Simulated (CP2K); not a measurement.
# C2H6BFN (SMILES [CH2]N(C)BF) at GFN2-xTB

Aim: the vertical ionisation energy of C2H6BFN at GFN2-xTB, from 2 runs. 

The results are computed with CP2K 2026.2.

4 further runs of the same task are left out: 1 that didn't finish, 3 set aside as unsound or not needed. Runs told in other sessions of the task aren't counted.

**1. Starting point**

C2H6BFN: 11 atoms, total charge 0, spin state doublet. As SMILES, `[CH2]N(C)BF`. Geometry: relaxed at PBE0-D4/def2-TZVP. This is one conformer, not always the lowest.

Bond lengths: C1–N2 1.375 Å, N2–C3 1.453 Å, N2–B4 1.409 Å, B4–F5 1.337 Å, C1–H6 1.078 Å, C1–H7 1.079 Å, C3–H8 1.088 Å, C3–H9 1.093 Å, C3–H10 1.093 Å, B4–H11 1.194 Å. Some angles: C1–N2–C3 116.2°, C1–N2–B4 122.1°, C3–N2–B4 121.7°, N2–B4–F5 119.5°, N2–C1–H6 118.7°, N2–C1–H7 119.1°, N2–C3–H8 109.9°, N2–C3–H9 110.3°, N2–C3–H10 110.3°, N2–B4–H11 121.0°.

**2. The energy at GFN2-xTB**

run.inp

```
&GLOBAL
  PROJECT_NAME run
  RUN_TYPE ENERGY
  PRINT_LEVEL MEDIUM
&END

&FORCE_EVAL
  METHOD QUICKSTEP
  &DFT
    CHARGE 0
    MULTIPLICITY 2
    SPIN_POLARIZED T
    &QS
      METHOD XTB
      EPS_DEFAULT 1.0E-10
      &XTB
        GFN_TYPE TBLITE
        &TBLITE
          METHOD GFN2
        &END
        CHECK_ATOMIC_CHARGES F
      &END
    &END
    &POISSON
      PERIODIC NONE
      POISSON_SOLVER ANALYTIC
    &END
    # SCF settings
    &SCF
      SCF_GUESS ATOMIC
      EPS_SCF 1.0E-06
      MAX_SCF 150
      ADDED_MOS 2
      &DIAGONALIZATION
        ALGORITHM STANDARD
      &END
      &MIXING
        METHOD DIRECT_P_MIXING
        ALPHA 0.4
      &END
      &SMEAR ON
        METHOD FERMI_DIRAC
        ELECTRONIC_TEMPERATURE [K] 300
        FIXED_MAGNETIC_MOMENT 1.0
      &END
    &END
    &PRINT
      &MOMENTS
        PERIODIC F
        REFERENCE COM
        MAX_MOMENT 1
      &END
      &MO ON
        ENERGIES T
        OCCUPATION_NUMBERS T
        NDIGITS 6
        &EACH
          QS_SCF 0
        &END
        ADD_LAST NUMERIC
      &END
      &HIRSHFELD OFF
      &END
    &END
  &END
  # structure
  &SUBSYS
    &CELL
      ABC [angstrom] 13.2 13.7 14.2
      PERIODIC NONE
    &END
    &COORD
      C      0.701600    -0.104700     1.290600
      N      0.130900    -0.117000     0.039400
      C     -0.917500     0.860900    -0.196900
      B      0.535300    -1.024300    -0.960300
      F     -0.055300    -0.989500    -2.159600
      H      1.484100    -0.813100     1.510600
      H      0.353500     0.610300     2.019600
      H     -1.295100     0.759800    -1.211800
      H     -1.742000     0.710000     0.505000
      H     -0.528600     1.873800    -0.062400
      H      1.398600    -1.823200    -0.753800
    &END
    &TOPOLOGY
      &CENTER_COORDINATES
      &END
    &END
  &END
&END
```

Started as:

```sh
$ OMP_NUM_THREADS=1 cp2k.psmp -i run.inp > run.out 2>&1
```

Log:

```text
CP2K| version string:                                       CP2K version 2026.2
[...]
 GLOBAL| Method name                                                        CP2K
[...]
 GLOBAL| Run type                                                         ENERGY
[...]
                             - Atoms:                                         11
[...]
                             - Spherical basis functions:                     26
[...]
 Number of electrons:                                                         15
[...]
  *** SCF run converged in    16 steps ***
[...]
  Fermi energy:                                                -0.26232831260138
[...]
 TB_DIPOLE| Moment [Debye]         -0.42411968       1.25530323       1.68085732
 TB_DIPOLE| Derivative [a.u.]       0.00000000       0.00000000       0.00000000
[...]
 ENERGY| Total FORCE_EVAL ( QS ) energy [hartree]            -16.251930204059057
[...]
```

Wall time 1.4 s (1 thread of AMD EPYC 7R13 (Zen 3), shared host); peak memory 0.23 GiB.

**3. The singlet cation**

mol.inp

```
&GLOBAL
 PROJECT_NAME mol
 RUN_TYPE ENERGY
 PRINT_LEVEL MEDIUM
&END

&FORCE_EVAL
 METHOD QS
 &DFT
  CHARGE 1
  MULTIPLICITY 1
  &QS
   METHOD XTB
   EPS_DEFAULT 1.0E-10
   &XTB
    GFN_TYPE TBLITE
    &TBLITE
     METHOD GFN2
    &END
    CHECK_ATOMIC_CHARGES F
   &END
  &END
  &POISSON
   PERIODIC NONE
   POISSON_SOLVER ANALYTIC
  &END
  &SCF
   SCF_GUESS ATOMIC
   EPS_SCF 1.0E-06
   MAX_SCF 150
   ADDED_MOS 2
   &DIAGONALIZATION
    ALGORITHM STANDARD
   &END
   &MIXING
    METHOD DIRECT_P_MIXING
    ALPHA 0.4
   &END
   &SMEAR ON
    METHOD FERMI_DIRAC
    ELECTRONIC_TEMPERATURE [K] 300
   &END
  &END
  &PRINT
   &MOMENTS
    PERIODIC F
    REFERENCE COM
    MAX_MOMENT 1
   &END
   &MO ON
    ENERGIES T
    OCCUPATION_NUMBERS T
    NDIGITS 6
    &EACH
     QS_SCF 0
    &END
    ADD_LAST NUMERIC
   &END
   &HIRSHFELD OFF
   &END
  &END
 &END
 &SUBSYS
  &CELL
   ABC [angstrom] 13.2 13.7 14.2
   PERIODIC NONE
  &END
  &COORD
   C      0.701600    -0.104700     1.290600
   N      0.130900    -0.117000     0.039400
   C     -0.917500     0.860900    -0.196900
   B      0.535300    -1.024300    -0.960300
   F     -0.055300    -0.989500    -2.159600
   H      1.484100    -0.813100     1.510600
   H      0.353500     0.610300     2.019600
   H     -1.295100     0.759800    -1.211800
   H     -1.742000     0.710000     0.505000
   H     -0.528600     1.873800    -0.062400
   H      1.398600    -1.823200    -0.753800
  &END
  &TOPOLOGY
   &CENTER_COORDINATES
   &END
  &END
 &END
&END
```

Started as:

```sh
$ OMP_NUM_THREADS=1 cp2k.psmp -i mol.inp > mol.out 2>&1
```

Log:

```text
CP2K| version string:                                       CP2K version 2026.2
[...]
 GLOBAL| Method name                                                        CP2K
[...]
 GLOBAL| Run type                                                         ENERGY
[...]
                             - Atoms:                                         11
[...]
                             - Spherical basis functions:                     26
[...]
 Number of electrons:                                                         28
[...]
  *** SCF run converged in    17 steps ***
[...]
  Fermi energy:                                                -0.60681648826441
[...]
 TB_DIPOLE| Moment [Debye]          0.70336724       1.65104281       4.91780108
 TB_DIPOLE| Derivative [a.u.]       0.00000000       0.00000000       0.00000000
[...]
 ENERGY| Total FORCE_EVAL ( QS ) energy [hartree]            -15.809513109206710
[...]
```

Run time: 1.3 s. Hardware: 1 thread of AMD EPYC 7R13 (Zen 3), shared host; peak memory 0.24 GiB.

**4. Summary of results**

At GFN2-xTB:

| quantity | value |
| --- | --- |
| doublet C2H6BFN: total energy | -16.25193 Eh |
| doublet C2H6BFN: dipole moment (from atomic charges alone) | 2.14 D |
| doublet C2H6BFN: HOMO energy (highest over α and β) | -8.41 eV |
| doublet C2H6BFN: LUMO energy (lowest over α and β) | -7.63 eV |
| doublet C2H6BFN: dispersion energy | -13.41 kJ/mol |
| singlet cation: total energy | -15.80951 Eh |
| singlet cation: HOMO energy | -17.82 eV |
| singlet cation: LUMO energy | -15.62 eV |
| singlet cation: HOMO–LUMO gap | 2.20 eV |
| singlet cation: dispersion energy | -10.79 kJ/mol |
| vertical ionisation energy (to the singlet cation) | 12.039 eV |

**Reading.** Removing an electron at fixed nuclei costs 12.04 eV (1162 kJ/mol). Only the singlet of the ionised species was computed; a triplet could lie lower. No empirical shift is applied, and without it xTB methods put this difference several eV too high. The dipole (doublet C2H6BFN) comes from point charges on the atoms alone, without atomic dipoles, so it is partial.
